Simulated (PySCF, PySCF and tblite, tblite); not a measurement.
**C₆H₁₃B: a path driven as a shift of bonds, and NMR exchange**

How fast is a shift of bonds in C₆H₁₃B (`C=C(C)CB(C)C`), and when do the exchanging lines merge?

Computed with tblite 0.8.0 (tight binding) and PySCF 2.14.0 (DFT, with response routines of our own); each step states its level. Atoms count from 0 throughout.

## 1. The molecule as given

20 atoms, charge 0, multiplicity 1; geometry from: force field or distance geometry start.

Bonds of the start (Å): B4–C5 1.59, B4–C6 1.59, C0–C1 1.34, C0–H7 1.09, C0–H8 1.09, C1–C2 1.52, C1–C3 1.50, C2–H10 1.11, C2–H11 1.10, C2–H9 1.11, C3–B4 1.61, C3–H12 1.10, C3–H13 1.11, C5–H14 1.12, C5–H15 1.10, C5–H16 1.11, C6–H17 1.11, C6–H18 1.10, C6–H19 1.12.

## 2. GFN2-xTB relaxation, start minimum

What the job is given:

```
{"job": {"xc": "GFN2-xTB", "basis": "xTB", "kind": "relax"}, "charge": 0, "multiplicity": 1}
C      1.705200     1.696400     0.003700
C      1.333300     0.434900    -0.251700
C      2.134300    -0.698400     0.378300
C      0.130300     0.134400    -1.104500
B     -1.141800    -0.194600    -0.175000
C     -1.808100     0.947900     0.706000
C     -1.740700    -1.662700    -0.157500
H      2.561800     1.926600     0.635100
H      1.141600     2.527000    -0.412400
H      2.101600    -0.606200     1.486200
H      1.693300    -1.682000     0.093900
H      3.173800    -0.658600     0.024400
H     -0.116300     0.978300    -1.759700
H      0.355300    -0.751100    -1.743400
H     -1.278200     1.921200     0.560800
H     -2.870100     1.071900     0.432400
H     -1.741400     0.666000     1.782100
H     -2.614100    -1.717900     0.531900
H     -2.066500    -1.949500    -1.169200
H     -0.958500    -2.373100     0.203900
```

Started as:

```console
$ OMP_NUM_THREADS=1 python ens_run.py task.json out
```

This one command runs the whole study; its stages follow in the order run.

Standard output:

```text
step      E/eV     max force
  0    -562.14565    1.068
  1    -562.24068    0.628
  2    -562.29083    0.606
  3    -562.30924    0.286
  4    -562.31514    0.129
  5    -562.31764    0.132
  6    -562.32095    0.138
  7    -562.32288    0.106
  8    -562.32410    0.071
  9    -562.32476    0.055
 10    -562.32540    0.054
 11    -562.32610    0.077
 12    -562.32673    0.070
 13    -562.32717    0.047
 14    -562.32754    0.047
 15    -562.32793    0.054
 16    -562.32832    0.062
 17    -562.32859    0.037
 18    -562.32875    0.037
 19    -562.32887    0.028
 20    -562.32896    0.031
 21    -562.32904    0.022
 22    -562.32910    0.021
 23    -562.32918    0.020
 24    -562.32927    0.028
 25    -562.32937    0.028
 26    -562.32948    0.029
 27    -562.32961    0.037
 28    -562.32982    0.042
 29    -562.33012    0.057
 30    -562.33043    0.052
 31    -562.33068    0.049
 32    -562.33088    0.046
 33    -562.33106    0.039
 34    -562.33124    0.039
 35    -562.33138    0.032
 36    -562.33152    0.028
 37    -562.33169    0.035
 38    -562.33190    0.049
 39    -562.33211    0.042
 40    -562.33224    0.032
 41    -562.33234    0.026
 42    -562.33245    0.034
 43    -562.33259    0.045
 44    -562.33272    0.037
 45    -562.33281    0.025
 46    -562.33287    0.021
 47    -562.33292    0.021
 48    -562.33298    0.023
 49    -562.33306    0.027
 50    -562.33314    0.034
 51    -562.33322    0.039
 52    -562.33331    0.033
 53    -562.33340    0.018
 54    -562.33347    0.017
 55    -562.33354    0.021
 56    -562.33362    0.028
 57    -562.33371    0.024
 58    -562.33383    0.024
 59    -562.33394    0.024
 60    -562.33405    0.033
 61    -562.33416    0.038
 62    -562.33429    0.031
 63    -562.33445    0.030
 64    -562.33460    0.028
 65    -562.33473    0.028
 66    -562.33486    0.030
 67    -562.33505    0.040
 68    -562.33536    0.049
 69    -562.33580    0.058
 70    -562.33632    0.058
 71    -562.33684    0.053
 72    -562.33731    0.052
 73    -562.33772    0.056
 74    -562.33774    0.093
 75    -562.33839    0.048
 76    -562.33868    0.037
 77    -562.33925    0.054
 78    -562.33957    0.064
 79    -562.33998    0.057
 80    -562.34043    0.043
 81    -562.34073    0.047
 82    -562.34129    0.072
 83    -562.34194    0.088
 84    -562.34261    0.065
 85    -562.34307    0.054
 86    -562.34363    0.049
 87    -562.34421    0.054
 88    -562.34506    0.054
 89    -562.34573    0.053
 90    -562.34630    0.049
 91    -562.34675    0.053
 92    -562.34683    0.113
 93    -562.34781    0.072
 94    -562.34852    0.053
 95    -562.34960    0.066
 96    -562.35050    0.083
 97    -562.35184    0.104
 98    -562.35281    0.214
 99    -562.35528    0.131
100    -562.35741    0.081
101    -562.35892    0.083
102    -562.35977    0.073
103    -562.36066    0.073
104    -562.36181    0.075
105    -562.36315    0.076
106    -562.36437    0.071
107    -562.36546    0.108
108    -562.36689    0.087
109    -562.36850    0.079
110    -562.37063    0.068
111    -562.37173    0.073
112    -562.37345    0.083
113    -562.37426    0.145
114    -562.37558    0.106
115    -562.37670    0.077
116    -562.37907    0.067
117    -562.38039    0.058
118    -562.38179    0.072
119    -562.38264    0.074
120    -562.38343    0.098
121    -562.38437    0.066
122    -562.38540    0.049
123    -562.38594    0.046
124    -562.38642    0.044
125    -562.38682    0.041
126    -562.38719    0.040
127    -562.38752    0.038
128    -562.38771    0.035
129    -562.38784    0.029
130    -562.38799    0.028
131    -562.38814    0.024
132    -562.38828    0.027
133    -562.38840    0.027
134    -562.38853    0.027
135    -562.38867    0.026
136    -562.38876    0.023
137    -562.38882    0.019
138    -562.38887    0.016
139    -562.38894    0.017
140    -562.38901    0.017
141    -562.38907    0.014
142    -562.38911    0.018
143    -562.38915    0.016
144    -562.38921    0.020
145    -562.38928    0.021
146    -562.38932    0.016
147    -562.38935    0.017
148    -562.38939    0.014
149    -562.38945    0.022
150    -562.38950    0.019
151    -562.38955    0.016
152    -562.38959    0.016
153    -562.38964    0.018
154    -562.38970    0.022
155    -562.38976    0.021
156    -562.38982    0.019
157    -562.38987    0.015
158    -562.38991    0.014
159    -562.38995    0.018
160    -562.38998    0.014
161    -562.39002    0.013
162    -562.39009    0.016
163    -562.39013    0.020
164    -562.39021    0.020
165    -562.39028    0.020
166    -562.39038    0.021
167    -562.39047    0.023
168    -562.39059    0.026
169    -562.39073    0.030
170    -562.39090    0.038
171    -562.39107    0.033
172    -562.39122    0.023
173    -562.39131    0.019
174    -562.39134    0.046
175    -562.39144    0.022
176    -562.39151    0.015
177    -562.39160    0.018
178    -562.39171    0.025
179    -562.39186    0.033
180    -562.39205    0.047
181    -562.39234    0.050
182    -562.39269    0.038
183    -562.39305    0.041
184    -562.39353    0.060
185    -562.39309    0.148
186    -562.39430    0.057
187    -562.39460    0.056
188    -562.39521    0.056
189    -562.39550    0.043
190    -562.39627    0.034
191    -562.39658    0.031
192    -562.39673    0.039
193    -562.39692    0.035
194    -562.39713    0.031
195    -562.39745    0.029
196    -562.39752    0.025
197    -562.39763    0.023
198    -562.39782    0.020
199    -562.39794    0.021
200    -562.39804    0.020
201    -562.39810    0.021
202    -562.39817    0.021
203    -562.39824    0.018
204    -562.39831    0.020
205    -562.39836    0.016
206    -562.39839    0.012
207    -562.39841    0.009
208    -562.39844    0.010
209    -562.39845    0.010
210    -562.39847    0.007
211    -562.39848    0.007
212    -562.39849    0.009
213    -562.39850    0.009
214    -562.39851    0.008
215    -562.39853    0.008
216    -562.39855    0.007
217    -562.39856    0.009
218    -562.39858    0.012
219    -562.39860    0.010
220    -562.39862    0.013
221    -562.39864    0.012
222    -562.39865    0.009
223    -562.39867    0.009
224    -562.39868    0.007
225    -562.39869    0.008
226    -562.39870    0.008
227    -562.39871    0.007
228    -562.39872    0.007
229    -562.39873    0.009
230    -562.39875    0.014
231    -562.39877    0.015
232    -562.39879    0.011
233    -562.39882    0.012
234    -562.39886    0.015
235    -562.39891    0.019
236    -562.39897    0.021
237    -562.39902    0.016
238    -562.39908    0.017
239    -562.39912    0.018
240    -562.39916    0.016
241    -562.39920    0.014
242    -562.39924    0.020
243    -562.39925    0.012
244    -562.39926    0.005
245    -562.39927    0.005
246    -562.39928    0.004
247    -562.39928    0.004
248    -562.39928    0.004
249    -562.39928    0.003
250    -562.39929    0.004
251    -562.39929    0.004
252    -562.39929    0.004
253    -562.39929    0.003
```

Gain 0.254 eV; displacement 0.73 Å root mean square.

## 3. Relaxed scan, to the middle

What the job is given:

```
{"job": {"xc": "GFN2-xTB", "basis": "xTB", "coordinate": [["d", [4, 3], 1], ["d", [4, 0], -1]], "kind": "drive"}, "charge": 0, "multiplicity": 1}
C      1.690829     1.780124    -0.516734
C      1.353388     0.514035    -0.330137
C      2.107156    -0.385954     0.602323
C      0.177089    -0.128170    -1.005221
B     -1.106960    -0.330914    -0.091676
C     -1.408698     0.630381     1.118600
C     -2.113905    -1.494025    -0.440795
H      2.526453     2.229400    -0.005947
H      1.144574     2.422765    -1.186987
H      1.428649    -0.800459     1.347275
H      2.542535    -1.219966     0.051724
H      2.906037     0.149554     1.108992
H     -0.141808     0.505309    -1.839329
H      0.495225    -1.075804    -1.448134
H     -0.554347     1.219472     1.442677
H     -2.183890     1.336282     0.817251
H     -1.809674     0.102403     1.982193
H     -3.127556    -1.314517    -0.089632
H     -2.156981    -1.723507    -1.503608
H     -1.773264    -2.405730     0.052529
```

Standard output:

```text
point  coordinate     E/eV
  0     -1.788     -562.38550
  1     -1.635     -562.34936
  2     -1.490     -562.27804
  3     -1.325     -562.23482
  4     -1.150     -562.27976
  5     -1.000     -562.21534
  6     -0.849     -562.11471
  7     -0.700     -561.97588
  8     -0.517     -561.83089
  9     -0.331     -561.92115
 10     -0.160     -561.92516
 11     -0.002     -561.92638
```

The highest point is number 8, 12.8 kcal/mol above the first.

## 4. Relaxed scan, from the middle, back

What the job is given:

```
{"job": {"xc": "GFN2-xTB", "basis": "xTB", "coordinate": [["d", [4, 3], 1], ["d", [4, 0], -1]], "kind": "drive"}, "charge": 0, "multiplicity": 1}
C      0.427652     0.962200    -1.034628
C      1.127754    -0.106400    -0.429546
C      2.195695     0.153155     0.578971
C      0.434818    -1.340376    -0.472785
B     -0.638534    -0.021428    -0.045836
C     -0.856206     0.343691     1.510008
C     -2.018851    -0.190334    -0.882398
H      0.758297     1.966327    -0.803605
H      0.077509     0.862286    -2.050520
H      2.172025    -0.564457     1.396106
H      3.157613     0.050688     0.073643
H      2.134155     1.163264     0.978072
H      0.081012    -1.726374    -1.415370
H      0.776059    -2.119072     0.195156
H     -0.003769     0.120875     2.146507
H     -1.083850     1.399534     1.645042
H     -1.702983    -0.205956     1.917146
H     -2.595565     0.731200    -0.837874
H     -1.879142    -0.436246    -1.931221
H     -2.637714    -0.972879    -0.450053
```

Standard output:

```text
point  coordinate     E/eV
  0     -0.156     -561.92528
  1     -0.318     -561.92807
  2     -0.480     -561.95244
  3     -0.647     -562.00973
  4     -0.806     -562.08291
  5     -0.964     -562.18460
  6     -1.113     -562.25338
  7     -1.261     -562.30015
```

## 5. Relaxed scan, from the middle, on

job is that of step 4.

Standard output:

```text
point  coordinate     E/eV
  0      0.151     -561.92167
  1      0.315     -561.92331
  2      0.477     -561.94720
  3      0.646     -562.00690
  4      0.805     -562.08558
  5      0.964     -562.18121
  6      1.112     -562.25136
  7      1.262     -562.29957
```

Hardware: 1 thread of Arm Neoverse N1, shared host.

## 6. Nudged elastic band, leg 1

What the job is given:

```
{"job": {"xc": "GFN2-xTB", "basis": "xTB", "kind": "neb"}, "charge": 0, "multiplicity": 1}
C      1.338985     0.210672    -2.098449
C      1.250347     0.092781    -0.783218
C      1.979501     1.008813     0.153080
C      0.395074    -0.939572    -0.108961
B     -0.975991    -0.404192     0.489512
C     -1.630186    -1.172596     1.701958
C     -1.707107     0.842888    -0.135170
H      1.941390     0.972999    -2.564125
H      0.810947    -0.448919    -2.766663
H      1.271827     1.489942     0.827555
H      2.683059     0.441713     0.762697
H      2.528900     1.773930    -0.389693
H      0.126630    -1.709621    -0.839540
H      0.985886    -1.444519     0.660075
H     -1.242895    -0.748197     2.629541
H     -2.712272    -1.072545     1.747679
H     -1.384456    -2.232190     1.727172
H     -2.185856     1.470220     0.614719
H     -1.067823     1.470539    -0.751191
H     -2.510993     0.484316    -0.779738
```

Standard output:

```text
image   E - E0 / eV
  0       0.0000
  1       0.0248
  2       0.0536
  3       0.4150
  4       0.1052
  5       0.0352
  6       0.0005
```

The run did not converge, so its numbers are no properties of the molecule.

## 7. Saddle search, leg 1

What the job is given:

```
{"job": {"xc": "GFN2-xTB", "basis": "xTB", "kind": "saddle"}, "charge": 0, "multiplicity": 1}
C      0.420193     0.974936    -1.014272
C      1.127578    -0.125821    -0.428383
C      2.197967     0.114889     0.583927
C      0.459103    -1.348894    -0.505135
B     -0.645138     0.061336    -0.067074
C     -0.858146     0.404837     1.493770
C     -2.015784    -0.233768    -0.883042
H      0.789240     1.960352    -0.760155
H      0.127301     0.911968    -2.053128
H      2.192730    -0.636805     1.370652
H      3.159055     0.056442     0.069312
H      2.116163     1.104685     1.027457
H      0.037351    -1.691266    -1.434505
H      0.777622    -2.150075     0.147140
H      0.006546     0.198545     2.119472
H     -1.106080     1.455416     1.636936
H     -1.687786    -0.165920     1.907001
H     -2.660833     0.642335    -0.847558
H     -1.866532    -0.479861    -1.931333
H     -2.570551    -1.053330    -0.431083
```

Standard output:

```text
step      E/eV     max force
  0    -561.92167   0.0911
  1    -561.92346   0.1000
  2    -561.91780   0.1751
  3    -561.92361   0.0609
  4    -561.92255   0.0712
  5    -561.92312   0.0961
  6    -561.92355   0.0450
  7    -561.92389   0.0752
  8    -561.92426   0.0209
  9    -561.92398   0.1278
 10    -561.92462   0.0185
 11    -561.92497   0.0458
 12    -561.92482   0.0170
 13    -561.92502   0.0228
 14    -561.92518   0.0309
 15    -561.92532   0.0304
 16    -561.92546   0.0178
 17    -561.92551   0.0148
 18    -561.92554   0.0119
 19    -561.92556   0.0064
 20    -561.92557   0.0050
 21    -561.92557   0.0014
lowest wavenumbers (cm-1): -173.2 54.2 145.3 182.0 193.1 216.1
```

Point group C1; 1 imaginary mode, 173i cm⁻¹, carried by B4, C3. It was not shown to link both ends.

## 8. Saddle search, leg 1

What the job is given:

```
{"job": {"xc": "GFN2-xTB", "basis": "xTB", "kind": "saddle"}, "charge": 0, "multiplicity": 1}
C      0.394117     0.972175    -0.863789
C      1.129893    -0.243623    -0.418677
C      2.296734    -0.057823     0.496410
C      0.593727    -1.459464    -0.627349
B     -0.794733     0.289915    -0.036291
C     -0.954202     0.526825     1.524518
C     -2.073610    -0.168678    -0.862295
H      0.857948     1.888281    -0.508527
H      0.223189     1.049661    -1.933702
H      2.823633    -0.993373     0.640806
H      2.983615     0.667125     0.071889
H      1.998378     0.314935     1.471170
H     -0.128667    -1.654396    -1.395567
H      0.963614    -2.323681    -0.099378
H     -0.030106     0.657850     2.080923
H     -1.503729     1.462340     1.615628
H     -1.539018    -0.229881     2.042938
H     -2.752630     0.682501    -0.817590
H     -1.873792    -0.354689    -1.915124
H     -2.614362    -1.026002    -0.465993
```

Standard output:

```text
step      E/eV     max force
  0    -561.98434   0.2458
  1    -561.99316   0.2167
  2    -561.97751   0.2150
  3    -561.94591   0.2718
  4    -561.93308   0.4671
  5    -561.95410   0.2025
  6    -561.94461   0.1905
  7    -561.93167   0.1705
  8    -561.91767   0.2738
  9    -561.90220   0.2091
 10    -561.89464   0.4329
 11    -561.90153   0.0819
 12    -561.90055   0.0868
 13    -561.90422   0.1310
 14    -561.90865   0.1247
 15    -561.91320   0.1769
 16    -561.91835   0.1164
 17    -561.92090   0.1495
 18    -561.92262   0.0401
 19    -561.92045   0.2888
 20    -561.92336   0.0390
 21    -561.92412   0.0388
 22    -561.92422   0.0991
 23    -561.92439   0.0102
 24    -561.92463   0.0269
 25    -561.92451   0.0037
lowest wavenumbers (cm-1): -183.7 41.9 149.0 182.9 195.0 214.9
```

Point group C1; 1 imaginary mode, 184i cm⁻¹, carried by B4, C3. It was not shown to link both ends.

## 9. DFT refinement, start: PBE0-D3(BJ)/def2-SVP

What the job is given:

```
{"job": {"xc": "PBE0", "basis": "def2-SVP", "kind": "refine"}, "charge": 0, "multiplicity": 1}
C      1.338985     0.210672    -2.098449
C      1.250347     0.092781    -0.783218
C      1.979501     1.008813     0.153080
C      0.395074    -0.939572    -0.108961
B     -0.975991    -0.404192     0.489512
C     -1.630186    -1.172596     1.701958
C     -1.707107     0.842888    -0.135170
H      1.941390     0.972999    -2.564125
H      0.810947    -0.448919    -2.766663
H      1.271827     1.489942     0.827555
H      2.683059     0.441713     0.762697
H      2.528900     1.773930    -0.389693
H      0.126630    -1.709621    -0.839540
H      0.985886    -1.444519     0.660075
H     -1.242895    -0.748197     2.629541
H     -2.712272    -1.072545     1.747679
H     -1.384456    -2.232190     1.727172
H     -2.185856     1.470220     0.614719
H     -1.067823     1.470539    -0.751191
H     -2.510993     0.484316    -0.779738
```

Standard output:

```text
step      E/eV     max force
  0     -7096.88231   0.8405
  1     -7096.94365   0.4005
  2     -7096.95569   0.2446
  3     -7096.95809   0.1676
  4     -7096.95877   0.1846
  5     -7096.96149   0.0957
  6     -7096.96207   0.0859
  7     -7096.96161   0.0857
  8     -7096.96244   0.0671
  9     -7096.96300   0.0442
 10     -7096.96308   0.0353
 11     -7096.96328   0.0474
 12     -7096.96356   0.0267
 13     -7096.96289   0.1708
 14     -7096.96374   0.0245
 15     -7096.96378   0.0097
```

Wall time 7.3 min (1 thread of Arm Neoverse N1, shared host); peak memory 0.65 GiB.

Relaxing gained 0.081 eV and moved the atoms by 0.14 Å on average (rms).

**DFT refinement, saddle of leg 1: PBE0-D3(BJ)/def2-SVP**

What the job is given:

```
{"job": {"xc": "PBE0", "basis": "def2-SVP", "kind": "refine"}, "charge": 0, "multiplicity": 1}
C      0.443973     0.977675    -1.002577
C      1.126400    -0.150795    -0.418448
C      2.200361     0.050285     0.598656
C      0.455968    -1.359107    -0.523749
B     -0.652908     0.115722    -0.075578
C     -0.865552     0.447530     1.484625
C     -2.019817    -0.202936    -0.883059
H      0.839063     1.950138    -0.738926
H      0.183941     0.925447    -2.051027
H      2.141369    -0.681651     1.401453
H      3.159860    -0.078317     0.094404
H      2.177015     1.053208     1.018078
H     -0.006024    -1.668643    -1.444207
H      0.759068    -2.177770     0.113445
H      0.031463     0.766517     2.008662
H     -1.596653     1.245786     1.602101
H     -1.262228    -0.410846     2.024449
H     -2.686312     0.654752    -0.813500
H     -1.877045    -0.407976    -1.940915
H     -2.551944    -1.049017    -0.453886
```

Standard output:

```text
step      E/eV     max force
  0     -7096.52176   0.6339
  1     -7096.59250   0.2788
  2     -7096.60743   0.1226
  3     -7096.60472   0.3707
  4     -7096.61058   0.1201
  5     -7096.61095   0.0821
  6     -7096.61114   0.0945
  7     -7096.60923   0.1647
  8     -7096.61161   0.0384
  9     -7096.61077   0.2045
 10     -7096.61178   0.0354
 11     -7096.61184   0.0220
 12     -7096.61171   0.0630
 13     -7096.61185   0.0041
```

Wall time 6.7 min (1 thread of Arm Neoverse N1, shared host); peak memory 0.65 GiB.

The energy fell by 0.090 eV, and the atoms moved 0.11 Å (root mean square).

(Part 1 of 2 ends here.)
